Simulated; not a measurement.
# YNbTl: from a guess to a relaxed structure, part 2 of 2

Where does this trial cell of YNbTl go when cell and atoms are let free?

DFT PBE, scalar-relativistic, plane waves, PAW. The steps go on from the part before.

## (4) Spin check on a coarse mesh

The input, input.yaml:

```yaml
crystal:
  lattice:
    - [3.9966349954, 0.0, 0.0]
    - [0.0, 3.9966349954, 0.0]
    - [0.0, 0.0, 6.1865679573]
  atoms:
    - { symbol: "Y", position: [0.5, 0.5, 0.0] }
    - { symbol: Nb, position: [0.0, 0.0, 0.0], spin: 1.0 }
    - { symbol: Tl, position: [0.5, 0.5, 0.5] }
basis:
  ecutwfc: 420
kpoints:
  mp_grid: { grid: [4, 4, 4] }
hamiltonian:
  xc: pbe
scf:
  occupations: { method: gaussian, width: 0.1 }
  lower_state_search: "off"
output:
  forces: true
  stress: true
  eigenvalues: true
  populations: true
magnetization:
  spin_polarized: true
```

Started as:

```bash
$ dft run input.yaml --threads 1 --pin off --max-ram 2560MiB --backend cpu --events-out ev --progress --plain --runs-dir out
```

The log of the run, shortened:

```text
[...]
SCF converged after 19 iterations
Magnetization: 0.2630 μB (18.6315 up, 18.3685 down)
Absolute magnetization: 0.2865 μB (∫|ρ↑−ρ↓|, with the PAW one-centre terms)
Spin contamination: 0.0151 ħ² per cell (⟨S²⟩ above its minimum at these occupations)
Per-site moments (μB) at R_I (Å): [(0.005908039130080077, 1.1657446792096076), (0.16123381336424428, 1.1657446792096076), (0.00418074690278139, 1.2759796411931252)]
Free energy (F): -19841.320724 eV
[...]
E sigma→0 (E₀):  -19841.309843 eV
Entropy (-TS):   -0.021761 eV (-7.254 meV/atom)
Fermi energy:    8.424552 eV
[...]
--- Forces (eV/Å), atoms counted from 1 ---
  atom   1  Y      0.00000000    -0.00000000    -0.00000000
  atom   2  Nb    -0.00000000     0.00000000     0.00000000
  atom   3  Tl     0.00000000    -0.00000000    -0.00000000
[...]
--- Stress (GPa, compression-positive) ---
       -0.098353       0.000000      -0.000000
        0.000000      -0.098353      -0.000000
       -0.000000      -0.000000       0.312410
  P = ⅓ Tr σ = 0.0386 GPa (0.386 kbar)
--- Band table (eV; the first three rows and the last of 36) ---
  k-point 0 ↑: bands = ["-46.4688", "-33.1669", "-22.7457", "-22.5236", "-22.5236", "-13.3360", "-13.1987", "-13.1987", "-3.0532", "-2.9211", "-2.8561", "-2.8561", "-2.7671", "1.4527", "5.5977", "5.8060", "6.9461", "7.8272", "8.4836", "8.4836", "9.0699", "12.4057", "12.4057"]
[...]
--- Löwdin populations: 3 sites ---
  site symbol       q [e]    m [muB]
     0      Y     10.8738     0.0089
     1     Nb     12.8982     0.2394
     2     Tl     13.1706     0.0140
  spilling = 0.001552 (of n_electrons = 37.000000)
```

It took 9.2 s on 1 thread of Arm Neoverse V2, shared host; peak memory 0.4 GiB.

By site:

```
atom  moment in the atom's sphere (μB)  Löwdin electrons
  Y1                              0.01             10.87
 Nb2                              0.16             12.90
 Tl3                              0.00             13.17
```

The same cell is solved with trial moments on Nb. The largest site moment that stays is 0.16 μB and the cell's total 0.26 μB. The workflow keeps spin only above 0.25 μB on a site, so the next run goes without spin.

## (5) Relaxation on the finer mesh

The end of the coarse run is made exact in the group found at a tolerance of 0.06 Å and reduced to its primitive cell.

The input, input.yaml:

```yaml
crystal:
  lattice:
    - [3.9966349954, 0.0, 0.0]
    - [0.0, 3.9966349954, 0.0]
    - [0.0, 0.0, 6.1865679573]
  atoms:
    - { symbol: "Y", position: [0.5, 0.5, 0.0] }
    - { symbol: Nb, position: [0.0, 0.0, 0.0] }
    - { symbol: Tl, position: [0.5, 0.5, 0.5] }
basis:
  ecutwfc: 420
kpoints:
  mp_grid: { grid: [12, 12, 8] }
hamiltonian:
  xc: pbe
scf:
  occupations: { method: gaussian, width: 0.1 }
output:
  forces: true
  stress: true
  eigenvalues: true
  write_density: true
  write_potential: true
  elf: true
  volumetric_format: npy
relax:
  adjacent_minimum: "off"
  f_tol: 0.01
  max_steps: 80
  cell: { stress_tol: 0.05 }
```

Started as:

```bash
$ dft run input.yaml --threads 1 --pin off --max-ram 2560MiB --backend cpu --events-out ev --progress --plain --runs-dir out
```

The log of the run:

```text
Warning: RAYON_NUM_THREADS=1 ignored (pool sized by the plan → 1); use --threads N
[... 10 set-up lines as earlier in the session ...]
Crystal: 3 atoms, lattice volume = 98.819 Å³
Basis set: ecut = 420 eV, 1941 PW (Γ), exchange–correlation on 54×54×90 points (8 copies of the dense FFT grid, shifted against one another)
Bands: 23, of which v1, the nominal top of the filled ones, is band 19 counted from 1 (18 counted from 0)
[... 1 set-up line as earlier in the session ...]
Space group: P4/mmm (ITA 123), of the structure as read, at distance tolerance 4.6e-5 Å
k-points: 140 of 1152
[... 10 set-up lines as earlier in the session ...]
SCF iter   1: F=—  HF=-19841.275292 eV  |F-HF|=—  |Δ(HF+E_count)|=         —  Δρ=4.00e-3  dr2=1.19e-2  ethr=1.77e-3  ⟨swp⟩=4.6  Hψ=13412  notcnv=0
preconditioner: auto → Kerker (q_TF=auto, 2.316 Å⁻¹)  [metal: Δε(μ)=0.005 eV  Ē_g=7.726 eV  σ=0.100 eV  W_gap=0.03  n_scr=20 (ndim 8)  ℏωp=17.1 eV  f_vac=0.006  D(μ)=4.75/eV (n_scr^D=36)]
SCF iter   2: F=—  HF=-19841.275678 eV  |F-HF|=—  |Δ(HF+E_count)|=   3.86e-4  Δρ=2.42e-3  dr2=5.28e-3  ethr=3.22e-5  ⟨swp⟩=1.5  Hψ=4544  notcnv=0
SCF iter   3: F=—  HF=-19841.275343 eV  |F-HF|=—  |Δ(HF+E_count)|=   3.35e-4  Δρ=3.22e-4  dr2=1.82e-4  ethr=1.43e-5  ⟨swp⟩=2.0  Hψ=3853  notcnv=0
SCF iter   4: F=—  HF=-19841.275358 eV  |F-HF|=—  |Δ(HF+E_count)|=   1.45e-5  Δρ=8.78e-5  dr2=1.88e-5  ethr=4.91e-7  ⟨swp⟩=2.1  Hψ=4037  notcnv=0
SCF iter   5: F=—  HF=-19841.275373 eV  |F-HF|=—  |Δ(HF+E_count)|=   1.48e-5  Δρ=2.63e-5  dr2=1.12e-6  ethr=5.09e-8  ⟨swp⟩=2.2  Hψ=4184  notcnv=0
SCF iter   6: F=-19841.275373 eV  HF=-19841.275373 eV  |F-HF|=2.52e-8  |Δ(HF+E_count)|=   4.13e-7  Δρ=7.28e-6  dr2=6.41e-8  ethr=2.70e-10  ⟨swp⟩=6.6  Hψ=20828  notcnv=0
SCF 1 converged in 6 iterations: F = -19841.275373 eV  dr2 = 6.41e-8
relax step   1: F+E_penalty+E_count = -19841.27537306 eV  Δ(F+E_penalty+E_count) = +0.000e0 eV  max|allowed force component| = 1.494e-28 eV/Å  Δτ_max = 0.0000 Å  P = -0.149 GPa  Ω = 98.819 Å³  (6 SCF iters, dr2 threshold 1.00e-7 eV, accepted)
Crystal: 3 atoms, lattice volume = 98.059 Å³
Basis set: ecut = 420 eV, 1925 PW (Γ), exchange–correlation on 54×54×90 points (8 copies of the dense FFT grid, shifted against one another)
[... 2 set-up lines as earlier in the session ...]
iter 1 solved again at ethr=1.03e-5 eV; its pass at ethr=3.10e-3 eV (dr2=3.83e-3 eV) is discarded
SCF iter   1: F=—  HF=-19841.277950 eV  |F-HF|=—  |Δ(HF+E_count)|=         —  Δρ=8.54e-4  dr2=4.05e-3  ethr=1.03e-5  ⟨swp⟩=1.9  Hψ=18396  notcnv=0
preconditioner: auto → Kerker (q_TF=auto, 2.319 Å⁻¹)  [metal: Δε(μ)=0.001 eV  Ē_g=7.710 eV  σ=0.100 eV  W_gap=0.01  n_scr=20 (ndim 8)  ℏωp=17.2 eV  f_vac=0.009  D(μ)=4.75/eV (n_scr^D=36)]
SCF iter   2: F=—  HF=-19841.277522 eV  |F-HF|=—  |Δ(HF+E_count)|=   4.27e-4  Δρ=5.21e-4  dr2=1.61e-3  ethr=1.03e-5  ⟨swp⟩=1.0  Hψ=3220  notcnv=0
SCF iter   3: F=—  HF=-19841.277236 eV  |F-HF|=—  |Δ(HF+E_count)|=   2.86e-4  Δρ=9.03e-5  dr2=2.48e-5  ethr=4.34e-6  ⟨swp⟩=1.9  Hψ=3494  notcnv=0
SCF iter   4: F=—  HF=-19841.277246 eV  |F-HF|=—  |Δ(HF+E_count)|=   9.89e-6  Δρ=3.21e-5  dr2=2.16e-6  ethr=6.70e-8  ⟨swp⟩=2.0  Hψ=3767  notcnv=0
iter 5 did not close the SCF: its close was put off for the readings that it lacked (scf_convergence_deferred on its scf_iter line)
SCF iter   5: F=-19841.277246 eV  HF=-19841.277246 eV  |F-HF|=5.69e-8  |Δ(HF+E_count)|=   1.61e-8  Δρ=1.03e-5  dr2=1.77e-7  ethr=5.84e-9  ⟨swp⟩=2.0  Hψ=3912  notcnv=0
SCF iter   6: F=-19841.277246 eV  HF=-19841.277246 eV  |F-HF|=6.45e-9  |Δ(HF+E_count)|=   7.27e-8  Δρ=3.32e-6  dr2=2.13e-8  ethr=4.79e-10  ⟨swp⟩=6.2  Hψ=19971  notcnv=0
the search or the solves at the SCF's close seem to have found levels that the self-consistency loop had missed (the run counts 2). By its estimate they hold under 1e-12 electrons; where the run keeps them, the occupations were computed again with them
SCF 2 converged in 6 iterations: F = -19841.277246 eV  dr2 = 2.13e-8
relax step   2: F+E_penalty+E_count = -19841.27724588 eV  Δ(F+E_penalty+E_count) = -1.873e-3 eV  max|allowed force component| = 4.142e-30 eV/Å  Δτ_max = 0.0000 Å  P = +0.179 GPa  Ω = 98.059 Å³  energy of the carried Pulay correction = +8.258e-5 eV  (6 SCF iters, dr2 threshold 3.00e-7 eV, accepted)
Crystal: 3 atoms, lattice volume = 98.509 Å³
Basis set: ecut = 420 eV, 1933 PW (Γ), exchange–correlation on 54×54×90 points (8 copies of the dense FFT grid, shifted against one another)
iter 1 solved again at ethr=1.44e-6 eV; its pass at ethr=3.10e-3 eV (dr2=5.33e-4 eV) is discarded
SCF iter   1: F=—  HF=-19841.277578 eV  |F-HF|=—  |Δ(HF+E_count)|=         —  Δρ=3.10e-4  dr2=5.48e-4  ethr=1.44e-6  ⟨swp⟩=2.3  Hψ=17202  notcnv=0
preconditioner: auto → Kerker (q_TF=auto, 2.317 Å⁻¹)  [metal: Δε(μ)=0.008 eV  Ē_g=7.729 eV  σ=0.100 eV  W_gap=0.04  n_scr=20 (ndim 8)  ℏωp=17.1 eV  f_vac=0.009  D(μ)=4.82/eV (n_scr^D=36)]
SCF iter   2: F=—  HF=-19841.277507 eV  |F-HF|=—  |Δ(HF+E_count)|=   7.05e-5  Δρ=1.83e-4  dr2=2.15e-4  ethr=1.44e-6  ⟨swp⟩=1.1  Hψ=3227  notcnv=0
SCF iter   3: F=—  HF=-19841.277463 eV  |F-HF|=—  |Δ(HF+E_count)|=   4.41e-5  Δρ=3.94e-5  dr2=7.15e-6  ethr=5.82e-7  ⟨swp⟩=2.0  Hψ=3732  notcnv=0
SCF iter   4: F=—  HF=-19841.277478 eV  |F-HF|=—  |Δ(HF+E_count)|=   1.51e-5  Δρ=1.58e-5  dr2=5.37e-7  ethr=1.93e-8  ⟨swp⟩=2.0  Hψ=3873  notcnv=0
iter 5 did not close the SCF: its close was put off for the readings that it lacked (scf_convergence_deferred on its scf_iter line)
SCF iter   5: F=-19841.277478 eV  HF=-19841.277478 eV  |F-HF|=1.98e-8  |Δ(HF+E_count)|=   3.38e-8  Δρ=4.64e-6  dr2=4.74e-8  ethr=1.45e-9  ⟨swp⟩=2.0  Hψ=3667  notcnv=0
SCF iter   6: F=-19841.277478 eV  HF=-19841.277478 eV  |F-HF|=2.52e-9  |Δ(HF+E_count)|=   2.55e-8  Δρ=1.39e-6  dr2=3.04e-9  ethr=1.28e-10  ⟨swp⟩=5.6  Hψ=17384  notcnv=0
SCF 3 converged in 6 iterations: F = -19841.277478 eV  dr2 = 3.04e-9
relax step   3: F+E_penalty+E_count = -19841.27747807 eV  Δ(F+E_penalty+E_count) = -2.322e-4 eV  max|allowed force component| = 5.752e-30 eV/Å  Δτ_max = 0.0000 Å  P = +0.024 GPa  Ω = 98.509 Å³  energy of the carried Pulay correction = +2.957e-5 eV  (6 SCF iters, dr2 threshold 8.17e-8 eV, accepted)
[... 1 set-up line as earlier in the session ...]
iter 1 solved again at ethr=3.98e-8 eV; its pass at ethr=3.10e-3 eV (dr2=1.47e-5 eV) is discarded
SCF iter   1: F=—  HF=-19841.277432 eV  |F-HF|=—  |Δ(HF+E_count)|=         —  Δρ=1.08e-5  dr2=1.31e-8  ethr=3.98e-8  ⟨swp⟩=3.6  Hψ=22459  notcnv=0
preconditioner: auto → Kerker (q_TF=auto, 2.317 Å⁻¹)  [metal: Δε(μ)=0.010 eV  Ē_g=7.722 eV  σ=0.100 eV  W_gap=0.06  n_scr=20 (ndim 8)  ℏωp=17.1 eV  f_vac=0.009  D(μ)=4.80/eV (n_scr^D=36)]
SCF iter   2: F=—  HF=-19841.277448 eV  |F-HF|=—  |Δ(HF+E_count)|=   1.60e-5  Δρ=5.59e-6  dr2=4.12e-9  ethr=3.55e-11  ⟨swp⟩=2.6  Hψ=6016  notcnv=0
SCF iter   3: F=—  HF=-19841.277448 eV  |F-HF|=—  |Δ(HF+E_count)|=   2.14e-7  Δρ=6.42e-7  dr2=5.79e-10  ethr=1.11e-11  ⟨swp⟩=2.0  Hψ=4557  notcnv=0
SCF iter   4: F=—  HF=-19841.277448 eV  |F-HF|=—  |Δ(HF+E_count)|=  7.71e-10  Δρ=3.11e-7  dr2=2.08e-10  ethr=1.57e-12  ⟨swp⟩=2.0  Hψ=3738  notcnv=0
iter 5 did not close the SCF: its close was put off for the readings that it lacked (scf_convergence_deferred on its scf_iter line)
SCF iter   5: F=-19841.277448 eV  HF=-19841.277448 eV  |F-HF|=3.64e-12  |Δ(HF+E_count)|=  3.20e-10  Δρ=8.05e-8  dr2=1.30e-11  ethr=1.00e-12  ⟨swp⟩=2.0  Hψ=3827  notcnv=0
SCF iter   6: F=-19841.277448 eV  HF=-19841.277448 eV  |F-HF|=7.28e-12  |Δ(HF+E_count)|=  3.64e-12  Δρ=2.49e-8  dr2=1.30e-12  ethr=1.00e-12  ⟨swp⟩=4.0  Hψ=12933  notcnv=0
SCF 4 converged in 6 iterations: F = -19841.277448 eV  dr2 = 1.30e-12
relax step   4: F+E_penalty+E_count = -19841.27744822 eV  Δ(F+E_penalty+E_count) = +2.986e-5 eV  max|allowed force component| = 2.662e-30 eV/Å  Δτ_max = 0.0000 Å  P = +0.024 GPa  Ω = 98.509 Å³  stress off target by 4.91e-2 GPa  SCF on the basis re-selected at this cell (its energy is not comparable with the rows above)  (6 SCF iters)
basis re-selected at this cell: Δ(F+E_penalty+E_count) = +2.986e-5 eV, ΔP = +0.000 GPa vs the last step (what re-selecting the basis moved, of the pressure what is left beyond the Pulay correction that the steps carried, after the strain that the cell walked since its last selection, with what the two solves' SCF thresholds leave and, on support functions, any second-order correction that the steps lacked; it is no measure of the basis error at this ecutwfc). This SCF's stress stands 4.91e-2 GPa from its target on what of the cell is left free (relax.cell.stress_tol is 5.00e-2 GPa) and its largest allowed force component is 2.66e-30 eV/Å (relax.f_tol is 1.00e-2 eV/Å): within both
SCF converged after 6 iterations
Free energy (F): -19841.277448 eV
Harris-Foulkes:  -19841.277448 eV  (|F-HF|=7.28e-12)
Internal energy: -19841.253427 eV  (E = F + TS)
E sigma→0 (E₀):  -19841.265438 eV
Entropy (-TS):   -0.024021 eV (-8.007 meV/atom)
Fermi energy:    8.435780 eV
--- Per-component energies (eV) ---
  E_band       = -330.102632
  E_kinetic    = 1033.204147
  E_local      = -2997.894876  (includes V_loc(G=0)·N_el)
  E_nonlocal   = 491.974480
  E_hartree    = 1063.908049
  E_xc         = -576.697899
  E_vxc        = -550.302628  (∫ρ·V_xc dr)
  E_paw        = -16064.066270  (= ΣΔE_a)
  E_vpaw       = -434.899914  (= ΣTr[D̂ρ^β])
  E_aug_tail   = 0.000043  (compensation charges beyond the density's cutoff)
  E_ewald      = -2791.681101
  E_smearing   = -0.024021  (= −TS)
  E_closure    = 0.000000  (closes the sum)
  Σ components = -19841.277448   (vs F -19841.277448, Δ=0.00e0)
--- Forces (eV/Å), atoms counted from 1 ---
  atom   1  Y      0.00000000     0.00000000     0.00000000
  atom   2  Nb     0.00000000     0.00000000     0.00000000
  atom   3  Tl    -0.00000000     0.00000000     0.00000000
  max |Σ_I F_I| component: 3.25e-30 eV/Å
--- Stress (GPa, compression-positive) ---
        0.011750      -0.000000      -0.000000
       -0.000000       0.011750       0.000000
       -0.000000       0.000000       0.049061
  P = ⅓ Tr σ = 0.0242 GPa (0.242 kbar)
--- Band table (eV; the first three rows and the last of 140) ---
  k-point 0: bands = ["-46.3532", "-33.1158", "-22.5927", "-22.4225", "-22.4225", "-13.2810", "-13.1458", "-13.1458", "-3.0209", "-2.9014", "-2.8261", "-2.8261", "-2.7413", "1.4802", "5.6611", "5.8337", "6.9969", "7.8418", "8.5723", "8.5723", "9.2437", "12.5058", "12.5058"]
  k-point 1: bands = ["-46.3532", "-33.1158", "-22.5927", "-22.4225", "-22.4225", "-13.2833", "-13.1458", "-13.1458", "-3.0104", "-2.9014", "-2.8251", "-2.8251", "-2.7413", "1.5321", "5.5436", "5.8334", "6.9967", "7.6861", "8.5408", "8.5408", "9.4877", "12.5111", "12.5111"]
  k-point 2: bands = ["-46.3532", "-33.1157", "-22.5927", "-22.4225", "-22.4225", "-13.2888", "-13.1460", "-13.1460", "-2.9851", "-2.9012", "-2.8226", "-2.8226", "-2.7412", "1.6706", "5.2389", "5.8328", "6.9961", "7.4552", "8.4678", "8.4678", "9.9690", "12.5162", "12.5162"]
  k-point 139: bands = ["-46.3490", "-33.1088", "-22.5853", "-22.4715", "-22.4715", "-13.2776", "-13.2105", "-13.2105", "-2.8795", "-2.8688", "-2.8688", "-2.8443", "-2.6809", "3.8862", "6.6171", "6.6171", "7.3882", "7.7197", "8.8165", "9.2321", "10.1221", "10.4122", "10.4122"]
--- Relaxed structure (3 steps of the walk, 3 accepted, 1 SCFs on fresh bases) ---
  F+E_penalty+E_count = -19841.27744822 eV   max|allowed force component| = 2.662e-30 eV/Å   (the final SCF, on the basis selected at the relaxed cell)
  cell:  # Å, volume = 98.5085 Å³
    - [3.9800250326159965, -9.989413003142963e-34, 3.329804334380988e-33]
    - [-9.989413003142963e-34, 3.9800250326159965, 8.740736377750092e-34]
    - [4.8966337385642125e-33, 1.3530172172348485e-33, 6.218735721712801]
  atoms:
    - { symbol: Y, position: [0.5, 0.5, -5.4722161846997235e-36] }
    - { symbol: Nb, position: [-6.0079119810623173e-36, 5.697320186741079e-35, 1.033640834887729e-35] }
    - { symbol: Tl, position: [0.5, 0.5, 0.5] }
```

It took 62 s on 1 thread of Arm Neoverse V2, shared host; peak memory 0.55 GiB.

The steps of the relaxation:

```
step  E - E(step 1) (eV/cell)  largest force component (eV/Å)  pressure (GPa)  volume (Å³)
   1                   0.0000                          0.0000           -0.15        98.82
   2                  -0.0019                          0.0000            0.18        98.06
   3                  -0.0021                          0.0000            0.02        98.51
   4                  -0.0021                          0.0000            0.02        98.51
```

Step 1 is the start. Step 4 repeats the geometry before it on a plane-wave basis chosen anew for that cell, so its energy need not be comparable with the rows above.

|  | before | after | change |
| --- | --- | --- | --- |
| a (Å) | 3.997 | 3.980 | -0.4 % |
| b (Å) | 3.997 | 3.980 | -0.4 % |
| c (Å) | 6.187 | 6.219 | +0.5 % |
| volume (Å³/atom) | 32.94 | 32.84 | -0.3 % |
| shortest distance (Å) | 2.826 | 2.814 | -0.4 % |
| space group (0.01 Å) | P4/mmm | P4/mmm | same |

Forces and stress were held to the start's 16 operations: a distortion of lower symmetry was not tested.

Density in a lattice plane of the grid's cell (edges 3.98 and 6.22 Å, at 0.500 of the third edge), which holds Y and Tl.

Ten even steps from '0' (0.04 e/Å³) to '9' (9.11 e/Å³):
```
0000012333210000
0000001222100000
0000000000000000
0000000000000000
0000000000000000
0000000000000000
0000000000000000
0000001232100000
0000013565310000
0000024797420000
0000013565310000
0000001232100000
0000000000000000
0000000000000000
0000000000000000
0000000000000000
0000000000000000
0000001222100000
0000012333210000
0000013333310000
```
Columns run along the first of these edges and rows up along the second, over one cell in 16 and 20 even steps from the bottom left corner. Atoms in the plane (fractional): Y at (0.50, 1.00), Tl at (0.50, 0.50).

ELF in the same plane.

Values, 12 rows by 8 columns:
```
0.55 0.28 0.23 0.81 0.83 0.81 0.23 0.28
0.53 0.34 0.10 0.23 0.43 0.23 0.10 0.34
0.38 0.31 0.23 0.21 0.21 0.21 0.23 0.31
0.17 0.21 0.32 0.37 0.39 0.37 0.32 0.21
0.08 0.20 0.36 0.33 0.13 0.33 0.36 0.20
0.06 0.22 0.41 0.13 0.01 0.13 0.41 0.22
0.08 0.20 0.36 0.33 0.13 0.33 0.36 0.20
0.17 0.21 0.32 0.37 0.39 0.37 0.32 0.21
0.38 0.31 0.23 0.21 0.21 0.21 0.23 0.31
0.53 0.34 0.10 0.23 0.43 0.23 0.10 0.34
0.55 0.28 0.23 0.81 0.83 0.81 0.23 0.28
0.54 0.26 0.44 0.80 0.35 0.80 0.44 0.26
```
Columns run along the first of these edges and rows up along the second, over one cell in 8 and 12 even steps from the bottom left corner. Atoms in the plane (fractional): Y at (0.50, 1.00), Tl at (0.50, 0.50).

Both are smooth fields of the valence electrons: close to the nuclei they are not physical.

Outside the cores ELF peaks at 0.55 between the atoms, 2.1 Å from Y.

## (6) What came out

This closing draws on all 2 parts. Changes of volume or cell count from the first structure of part 1.

```
                              quantity                                                                      value
symmetry at the end (tolerance 0.05 Å)                                               space group P4/mmm (No. 123)
                     conventional cell  a = 3.980 Å, b = 3.980 Å, c = 6.219 Å, α = 90.00°, β = 90.00°, γ = 90.00°
                                volume                                                              32.84 Å³/atom
              energy over the elements                                                              +1.28 eV/atom
                       gap on the mesh                                                               none (metal)
```

What this shows: The space group P4/mmm (No. 123) is kept, and the volume per atom grows by 13.5 % from the first guess. With a positive formation energy it can't be a ground state. No finished test with a distortion of lower symmetry is shown, so the end may be a saddle point. Spin-orbit coupling is left out for Tl. Other magnetic orders were not searched.
